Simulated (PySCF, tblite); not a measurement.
# C₇H₁₂BN: geometry, infrared bands and NMR shifts

Wanted: the infrared bands and NMR shifts of C₇H₁₂BN (`N#CCB1CCCCC1`), by calculation.

Computed with tblite 0.8.0 and PySCF 2.14.0, with density-fitted response routines of our own, on a single molecule in the gas phase. Atoms count from 0, in the outputs and in this text.

**1. Starting geometry**

21 atoms, charge 0, multiplicity 1; geometry from: force field or distance geometry start.

Bonds of the start (Å): N0–C1 1.16, C1–C2 1.48, C2–B3 1.57, B3–C4 1.59, C4–C5 1.53, C5–C6 1.53, C6–C7 1.52, C7–C8 1.54, C8–B3 1.60, C2–H9 1.10, C2–H10 1.12, C4–H11 1.10, C4–H12 1.12, C5–H13 1.10, C5–H14 1.11, C6–H15 1.09, C6–H16 1.11, C7–H17 1.13, C7–H18 1.10, C8–H19 1.13, C8–H20 1.10.

**2. Geometry optimisation with GFN2-xTB**

The job: settings as JSON, then the geometry in Å.

```
{"job": {"kind": "relax", "xc": "GFN2-xTB", "basis": "xTB"}, "charge": 0, "multiplicity": 1}
N     -3.236200     1.051200     1.936900
C     -2.851400     0.397600     1.063700
C     -2.337900    -0.449100    -0.030800
B     -0.778200    -0.263100    -0.071800
C     -0.272200     1.192300    -0.458000
C      1.069400     0.932900    -1.139400
C      1.955600     0.429100    -0.003300
C      1.630600    -1.052000     0.139000
C      0.216800    -1.256700     0.701200
H     -2.684200    -1.487600     0.105800
H     -2.729700    -0.003200    -0.979900
H     -0.976600     1.720900    -1.116100
H     -0.115300     1.735100     0.509600
H      1.483000     1.823800    -1.625800
H      0.946700     0.078300    -1.836900
H      2.992700     0.613500    -0.275500
H      1.647200     0.933700     0.940100
H      1.571700    -1.461200    -0.910600
H      2.370400    -1.581500     0.753700
H      0.190400    -1.043800     1.806100
H     -0.101700    -2.293200     0.491700
```

Launch:

```
> OMP_NUM_THREADS=1 python probes_run.py task.json out
```

The driver reads the jobs from task.json and runs them one after another.

Output:

```text
step      E/eV     max force
  0    -685.58795    1.737
  1    -685.74208    3.402
  2    -685.84390    3.819
  3    -686.00591    0.572
  4    -686.04014    0.522
  5    -686.08871    0.648
  6    -686.12710    0.757
  7    -686.16730    0.537
  8    -686.19159    0.353
  9    -686.21116    0.328
 10    -686.22960    0.498
 11    -686.25106    0.510
 12    -686.27059    0.372
 13    -686.28601    0.280
 14    -686.29924    0.274
 15    -686.31214    0.323
 16    -686.32238    0.260
 17    -686.33038    0.265
 18    -686.33773    0.205
 19    -686.34518    0.255
 20    -686.35168    0.165
 21    -686.35576    0.110
 22    -686.35807    0.092
 23    -686.35972    0.107
 24    -686.36103    0.072
 25    -686.36203    0.063
 26    -686.36286    0.055
 27    -686.36366    0.067
 28    -686.36455    0.070
 29    -686.36557    0.079
 30    -686.36675    0.088
 31    -686.36790    0.085
 32    -686.36873    0.061
 33    -686.36927    0.056
 34    -686.36976    0.054
 35    -686.37043    0.079
 36    -686.37127    0.098
 37    -686.37205    0.073
 38    -686.37266    0.057
 39    -686.37324    0.058
 40    -686.37399    0.067
 41    -686.37486    0.071
 42    -686.37558    0.054
 43    -686.37607    0.048
 44    -686.37646    0.044
 45    -686.37683    0.050
 46    -686.37711    0.028
 47    -686.37726    0.027
 48    -686.37735    0.022
 49    -686.37744    0.023
 50    -686.37753    0.021
 51    -686.37759    0.019
 52    -686.37764    0.020
 53    -686.37771    0.024
 54    -686.37782    0.026
 55    -686.37798    0.034
 56    -686.37816    0.030
 57    -686.37829    0.023
 58    -686.37838    0.021
 59    -686.37846    0.017
 60    -686.37852    0.016
 61    -686.37857    0.013
 62    -686.37859    0.010
 63    -686.37861    0.010
```

Step by step: (not every step is listed)

| step | energy from step 0 (eV) | largest force (eV/Å) |
| --- | --- | --- |
| 0 | 0.0000 | 1.7375 |
| 1 | -0.1541 | 3.4017 |
| 2 | -0.2559 | 3.8188 |
| 3 | -0.4180 | 0.5721 |
| 4 | -0.4522 | 0.5217 |
| 5 | -0.5008 | 0.6476 |
| 6 | -0.5392 | 0.7573 |
| 7 | -0.5793 | 0.5368 |
| 8 | -0.6036 | 0.3528 |
| 13 | -0.6981 | 0.2800 |
| 18 | -0.7498 | 0.2052 |
| 23 | -0.7718 | 0.1070 |
| 28 | -0.7766 | 0.0701 |
| 33 | -0.7813 | 0.0557 |
| 38 | -0.7847 | 0.0565 |
| 43 | -0.7881 | 0.0476 |
| 48 | -0.7894 | 0.0225 |
| 53 | -0.7898 | 0.0237 |
| 58 | -0.7904 | 0.0210 |
| 59 | -0.7905 | 0.0168 |
| 60 | -0.7906 | 0.0156 |
| 61 | -0.7906 | 0.0132 |
| 62 | -0.7906 | 0.0100 |
| 63 | -0.7907 | 0.0099 |

Distances of close pairs at the start and the end, largest changes first:

| bond | before (Å) | after (Å) | change (Å) |
| --- | --- | --- | --- |
| C1–C2 | 1.476 | 1.437 | -0.039 |
| C7–H17 | 1.128 | 1.093 | -0.035 |
| B3–C8 | 1.605 | 1.572 | -0.032 |
| C2–B3 | 1.571 | 1.599 | +0.028 |
| C8–H19 | 1.126 | 1.098 | -0.028 |
| C2–H10 | 1.119 | 1.093 | -0.026 |
| C4–H12 | 1.120 | 1.098 | -0.023 |
| C6–H16 | 1.113 | 1.092 | -0.021 |

The final coordinates are the input of the step that follows.

**3. Harmonic vibrations with GFN2-xTB**

The job: settings as JSON, then the geometry in Å.

```
{"job": {"kind": "ir", "xc": "GFN2-xTB", "basis": "xTB"}, "charge": 0, "multiplicity": 1}
N     -3.387082     0.992844     1.967447
C     -2.967507     0.345238     1.122502
C     -2.417437    -0.467419     0.073268
B     -0.841613    -0.203150     0.001962
C     -0.293739     1.143295    -0.598016
C      1.167640     1.074472    -1.061188
C      2.038664     0.337206    -0.047999
C      1.596704    -1.115589     0.102130
C      0.169572    -1.213715     0.656646
H     -2.670261    -1.506986     0.295118
H     -2.920281    -0.180630    -0.853923
H     -0.910310     1.551627    -1.402613
H     -0.361843     1.878221     0.214666
H      1.559105     2.081913    -1.220495
H      1.214739     0.548852    -2.018202
H      3.080254     0.367506    -0.375137
H      1.975346     0.840126     0.919491
H      1.632082    -1.598267    -0.877448
H      2.291167    -1.648016     0.755966
H      0.196974    -0.955761     1.723268
H     -0.161094    -2.254827     0.622087
```

Output:

```text
mode    cm-1     km/mol
  1     -16.3      5.43
  2      47.3      4.33
  3     118.9      1.98
  4     167.6      0.57
  5     249.2      0.87
  6     287.4      0.36
  7     341.9      0.37
  8     369.8      3.86
  9     376.3      5.48
 10     405.4      0.02
 11     470.4      0.10
 12     600.4     18.91
 13     642.1      0.79
 14     671.0     18.04
 15     792.9      3.58
 16     819.3     49.48
 17     881.4      1.39
 18     885.3      1.77
 19     933.7      1.43
 20     967.8     17.60
 21     990.6     12.77
 22    1006.3     34.45
 23    1042.4      3.83
 24    1065.1     19.82
 25    1066.1     72.76
 26    1092.7     25.48
 27    1135.5     22.73
 28    1150.6     25.06
 29    1178.7     83.51
 30    1199.0     23.87
 31    1207.3     82.49
 32    1237.2      2.00
 33    1245.1     13.83
 34    1302.5     19.24
 35    1316.0     47.76
 36    1341.3      5.72
 37    1356.9      0.89
 38    1358.2      1.34
 39    1425.4      4.55
 40    1455.5     15.25
 41    1456.7      1.32
 42    1487.9      0.47
 43    1495.8      1.00
 44    1507.9      0.01
 45    2401.6    300.67
 46    2911.2      3.08
 47    2913.7     31.70
 48    2958.7     28.31
 49    2960.5      4.86
 50    2960.7     32.38
 51    2966.1     11.20
 52    2967.6     25.87
 53    2969.4     34.84
 54    2972.5     25.99
 55    2979.3    108.17
 56    2983.4    136.02
 57    2984.5     83.91
```

Which atoms move in the most intense modes:

| cm⁻¹ | km/mol | atoms |
| --- | --- | --- |
| 819 | 49.5 | C8 17 %, B3 12 %, H20 11 % |
| 1066 | 72.8 | B3 45 %, C2 11 %, H9 11 % |
| 1179 | 83.5 | C2 22 %, H10 19 %, H9 14 % |
| 1207 | 82.5 | H9 24 %, B3 18 %, C2 13 %, H20 11 % |
| 2402 | 300.7 | C1 60 %, N0 39 % |
| 2979 | 108.2 | H14 25 %, H13 24 %, H18 15 %, H17 13 % |
| 2983 | 136.0 | H17 35 %, H16 16 %, H14 16 %, H18 12 % |
| 2984 | 83.9 | H15 43 %, H16 42 % |

**4. Shielding tensors: PBE0/pcSseg-1**

The job, as its differences from that of step 3:

```diff
@@ -1,2 +1,2 @@
-{"job": {"kind": "ir", "xc": "GFN2-xTB", "basis": "xTB"}, "charge": 0, "multiplicity": 1}
+{"job": {"kind": "nmr", "xc": "PBE0", "basis": "pcSseg-1"}, "charge": 0, "multiplicity": 1}
 N     -3.387082     0.992844     1.967447
```

Method: GIAO PBE0/pcSseg-1 NMR shielding, non-relativistic, gas phase.

Output:

```text
coarse grid: 17192 points
cycle   1  E = -352.9541223254  dE =  1.073e+00  |g| = 5.899e-01  |ddm| = 4.067e+00
cycle   2  E = -352.8182539539  dE =  1.359e-01  |g| = 9.925e-01  |ddm| = 1.361e+00
cycle   3  E = -353.0352999549  dE = -2.170e-01  |g| = 2.167e-01  |ddm| = 8.781e-01
cycle   4  E = -353.0454687242  dE = -1.017e-02  |g| = 5.157e-02  |ddm| = 1.756e-01
cycle   5  E = -353.0460380128  dE = -5.693e-04  |g| = 1.279e-02  |ddm| = 5.465e-02
cycle   6  E = -353.0460764598  dE = -3.845e-05  |g| = 2.530e-03  |ddm| = 1.365e-02
cycle   7  E = -353.0460779574  dE = -1.498e-06  |g| = 4.952e-04  |ddm| = 2.472e-03
final grid: 165120 points
cycle   8  E = -353.0971429377  dE = -5.673e-05  |g| = 9.198e-03  |ddm| = 3.738e-02
cycle   9  E = -353.0971355733  dE =  7.364e-06  |g| = 1.074e-02  |ddm| = 1.739e-02
cycle  10  E = -353.0971648137  dE = -2.924e-05  |g| = 7.853e-04  |ddm| = 9.689e-03
cycle  11  E = -353.0971649543  dE = -1.406e-07  |g| = 1.807e-04  |ddm| = 9.175e-04
cycle  12  E = -353.0971649593  dE = -4.996e-09  |g| = 1.118e-04  |ddm| = 1.935e-04
cycle  13  E = -353.0971649615  dE = -2.161e-09  |g| = 4.834e-05  |ddm| = 9.580e-05
cycle  14  E = -353.0971649620  dE = -5.081e-10  |g| = 5.016e-06  |ddm| = 3.526e-05
converged SCF energy = -353.0971649620

GIAO shielding tensors (ppm)
atom      isotropic    diamagn.    paramagn.     s11        s22        s33       span
  0 N      -30.001     339.869    -369.870   -201.231   -192.553    303.781    505.012
  1 C       66.721     259.862    -193.142    -48.248    -43.279    291.689    339.937
  2 C      172.244     253.185     -80.941    157.131    178.449    181.152     24.021
  3 B       13.818     186.926    -173.108    -63.759    -13.892    119.106    182.865
  4 C      158.000     253.216     -95.217    142.002    155.511    176.485     34.482
  5 C      158.618     246.773     -88.156    148.363    155.131    172.359     23.996
  6 C      156.092     248.127     -92.035    152.246    156.473    159.556      7.309
  7 C      158.457     246.848     -88.391    148.472    154.617    172.282     23.810
  8 C      156.514     252.633     -96.119    140.914    155.312    173.316     32.402
  9 H       29.421      28.429       0.992     26.045     27.958     34.260      8.215
 10 H       29.474      28.300       1.174     26.883     26.952     34.587      7.704
 11 H       29.939      31.943      -2.004     24.611     29.935     35.270     10.659
 12 H       30.301      32.556      -2.254     25.806     29.587     35.512      9.706
 13 H       29.608      30.070      -0.462     24.244     28.223     36.357     12.113
 14 H       30.378      31.111      -0.733     26.309     28.942     35.882      9.573
 15 H       29.797      29.543       0.254     24.788     28.006     36.597     11.809
 16 H       30.360      31.764      -1.404     26.897     28.834     35.350      8.454
 17 H       30.355      31.046      -0.691     26.373     28.886     35.805      9.432
 18 H       29.627      29.924      -0.297     24.271     28.213     36.396     12.126
 19 H       30.417      31.951      -1.535     26.338     29.433     35.479      9.141
 20 H       29.982      31.584      -1.602     24.732     29.844     35.371     10.640
```

Run time: 2.7 min. Hardware: 1 thread of Intel Xeon at 2.50GHz, shared host; peak memory 1 GiB.

Shifts follow as δ = σ(reference) − σ, with reference shieldings (ppm) from runs at the same level and on the same kind of geometry: ¹H TMS 31.72, ¹³C TMS 186.9, ¹⁵N NH3 267.7, ¹¹B BF3·OEt2 100.1. The references are single molecules in the gas phase, so shifts against H2O, NH3, PH3, H3PO4 or CFCl3 are not on the usual liquid scales and can be off by tens of ppm. Atoms listed in one row are averaged.

| atoms | environment | σ (ppm) | δ (ppm) | δ scaled to CDCl3 |
| --- | --- | --- | --- | --- |
| C1 | nitrile carbon | 66.7 | 120.2 | 115.4 |
| C6 | sp3 CH2 in a ring | 156.1 | 30.8 | 28.2 |
| C4, C8 | sp3 CH2 bonded to B | 157.3 | 29.7 | 27.0 |
| C5, C7 | sp3 CH2 in a ring | 158.5 | 28.4 | 25.8 |
| C2 | sp3 CH2 bonded to B, α to a nitrile | 172.2 | 14.7 | 12.4 |
| H9, H10 | hydrogen on an sp3 CH2 bonded to B, α to a nitrile | 29.45 | 2.27 | 2.24 |
| H13, H14, H17, H18 | hydrogen on an sp3 CH2 in a ring | 29.99 | 1.73 | 1.73 |
| H15, H16 | hydrogen on an sp3 CH2 in a ring | 30.08 | 1.64 | 1.65 |
| H11, H12, H19, H20 | hydrogen on an sp3 CH2 bonded to B | 30.16 | 1.56 | 1.57 |
| N0 | nitrile nitrogen | -30.0 | 297.7 | – |
| B3 | boron bonded to 3 C, in a 6-membered ring | 13.8 | 86.2 | – |

The scaled column applies a straight-line fit of computed shieldings to shifts measured in CDCl3 (root-mean-square error 0.16 ppm for H, 1.9 ppm for C).

Charges from the same density, by scheme (e):

| atoms | Mulliken | IAO | Hirshfeld | ESP fit |
| --- | --- | --- | --- | --- |
| N0 | -0.25 | -0.27 | -0.25 | -0.51 |
| C1 | -0.01 | 0.15 | 0.09 | 0.46 |
| C2 | -0.40 | -0.44 | -0.11 | -0.72 |
| B3 | 0.61 | 0.36 | 0.23 | 0.53 |
| C4, C8 | -0.46 | -0.41 | -0.14 | -0.20 |
| C5, C7 | -0.20 | -0.24 | -0.07 | -0.02 |
| C6 | -0.23 | -0.26 | -0.07 | -0.08 |

Mayer bond orders: N0–C1 3.04, C1–C2 1.05, C2–B3 0.88, B3–C4 1.01, C4–C5 1.05, C5–C6 1.04, C6–C7 1.04, C7–C8 1.05, C8–B3 1.01.

Ring of atoms B3, C4, C5, C6, C7, C8: NICS(0) 1.4, NICS(1) -1.2, NICS(1)zz 3.2 ppm (means of both faces).

Orbitals, density, ELF and potential are computed afterwards from the orbital file.

Frontier orbitals at PBE0/pcSseg-1, with the share of their density that lies nearest to each atom:

| orbital | energy (eV) | lies on |
| --- | --- | --- |
| HOMO | -8.28 | B3 16 %; C4, C8 about 12 % each; H13, H18 about 8 % each |
| LUMO | -1.26 | B3 54 %; H12, H19 about 7 % each |

ELF in a plane through or near 7 of the atoms.

Ten even steps from ' ' (0.00) to '@' (1.00):
```
                                                        
                                                        
                                                        
                --==..    ..++==..                      
              ==@@@@##    ==%%%%==                      
              ##@@@@@@--::**%%%%==                      
              ==@@@@%%****==****::    ::..              
                ::++--==@@..::**--..::==::              
          ::--::::%%****##**@@@@==========::..          
        --@@@@@@%%==%%==  ::++::..%%##%%%%**++--..      
        ++@@@@@@@@::**==  ::**::..##**%%%%**++--..      
        ..%%@@%%++%%@@******%%%%++....==++++==::..      
          ..::....**::::@@++++++--    ..----::..        
                ++@@@@##**++++**--                      
              ::@@@@@@%%::--****==..                    
              ::@@@@@@**    ::--::                      
                ==%%%%::                                
                                                        
                                                        
                                                        
```
The map spans 12.6 Å across and 9.7 Å up, centred on the molecule. Atoms in the plane (x, y in Å): B3 (0.8, 0.1), C4 (0.1, -1.3), C7 (-1.5, 1.2), C8 (0.0, 1.4), H13 (-1.8, -2.2), H15 (-3.1, -0.2), H18 (-2.1, 2.0).

log10 of the density (e/Å³) in the same plane.

Values, 10 rows by 14 columns:
```
-4.0 -4.0 -4.0 -4.0 -4.0 -4.0 -4.0 -4.0 -4.0 -4.0 -4.0 -4.0 -4.0 -4.0
-4.0 -4.0 -4.0 -3.9 -3.1 -3.0 -2.9 -2.6 -3.0 -3.9 -4.0 -4.0 -4.0 -4.0
-4.0 -4.0 -4.0 -2.6 -1.4 -1.2 -1.5 -0.8 -1.5 -2.7 -3.2 -3.9 -4.0 -4.0
-4.0 -4.0 -3.6 -2.1 -0.6  0.2 -0.1  0.2 -0.9 -1.7 -1.6 -2.4 -3.4 -4.0
-4.0 -4.0 -2.6 -1.4 -0.6  0.3 -0.1  0.2 -0.4 -0.4 -0.5 -1.3 -2.3 -3.9
-4.0 -4.0 -2.0 -0.5  0.1  0.1 -0.8 -0.1 -0.2 -0.2  0.2 -0.7 -1.8 -3.5
-4.0 -4.0 -2.8 -1.6 -0.9  0.3  0.1  1.0 -0.6 -1.4 -1.0 -1.4 -2.2 -3.9
-4.0 -4.0 -3.9 -2.6 -1.0  0.2 -0.7 -0.4 -1.0 -2.2 -2.6 -2.7 -3.5 -4.0
-4.0 -4.0 -4.0 -3.3 -2.0 -1.5 -2.1 -2.0 -2.2 -3.1 -4.0 -4.0 -4.0 -4.0
-4.0 -4.0 -4.0 -4.0 -3.7 -3.5 -3.8 -3.7 -3.9 -4.0 -4.0 -4.0 -4.0 -4.0
```
The map spans 12.6 Å across and 9.7 Å up, centred on the molecule. Atoms in the plane (x, y in Å): B3 (0.8, 0.1), C4 (0.1, -1.3), C7 (-1.5, 1.2), C8 (0.0, 1.4), H13 (-1.8, -2.2), H15 (-3.1, -0.2), H18 (-2.1, 2.0).

On the surface of density 0.002 e/bohr³ the electrostatic potential runs from -1.90 V near N0 to 1.50 V near B3.

**5. Outcome**

| quantity | value |
| --- | --- |
| strongest single infrared mode (GFN2-xTB) | 2402 cm⁻¹, 301 km/mol |
| zero-point energy (GFN2-xTB) | 111.6 kcal/mol |
| ¹³C shifts against TMS (PBE0/pcSseg-1, means over atoms taken as alike) | 120.2, 30.8, 29.7, 28.4, 14.7 ppm |
| ¹H shifts against TMS (PBE0/pcSseg-1, means over atoms taken as alike) | 2.27, 1.73, 1.64, 1.56 ppm |
| ¹⁵N shifts against NH3 (PBE0/pcSseg-1) | 297.7 ppm |
| ¹¹B shifts against BF3·OEt2 (PBE0/pcSseg-1) | 86.2 ppm |
| surface potential, least and greatest | -1.90 V and 1.50 V |

The optimisation took 63 steps and gained 0.791 eV; among the close pairs (by a distance rule), C1–C2 changed most, from 1.476 to 1.437 Å. The lowest mode is slightly imaginary (16i cm⁻¹), a soft motion within the noise of the Hessian, so the minimum is not strictly shown. The strongest single mode, at 2402 cm⁻¹, moves mainly C1 and N0. Unscaled tight-binding wavenumbers are off by several per cent, some by more. Its intensities can rank the bands wrongly. The most deshielded carbon is C1 (nitrile carbon), at 120.2 ppm: typical of a nitrile. At PBE0/pcSseg-1: The largest span, 505 ppm, is at N0, where the paramagnetic term is -370 ppm. By nearest atom (PBE0/pcSseg-1), the HOMO sits on B3 16 %; C4, C8 about 12 % each and the LUMO on B3 54 %; H12, H19 about 7 % each.
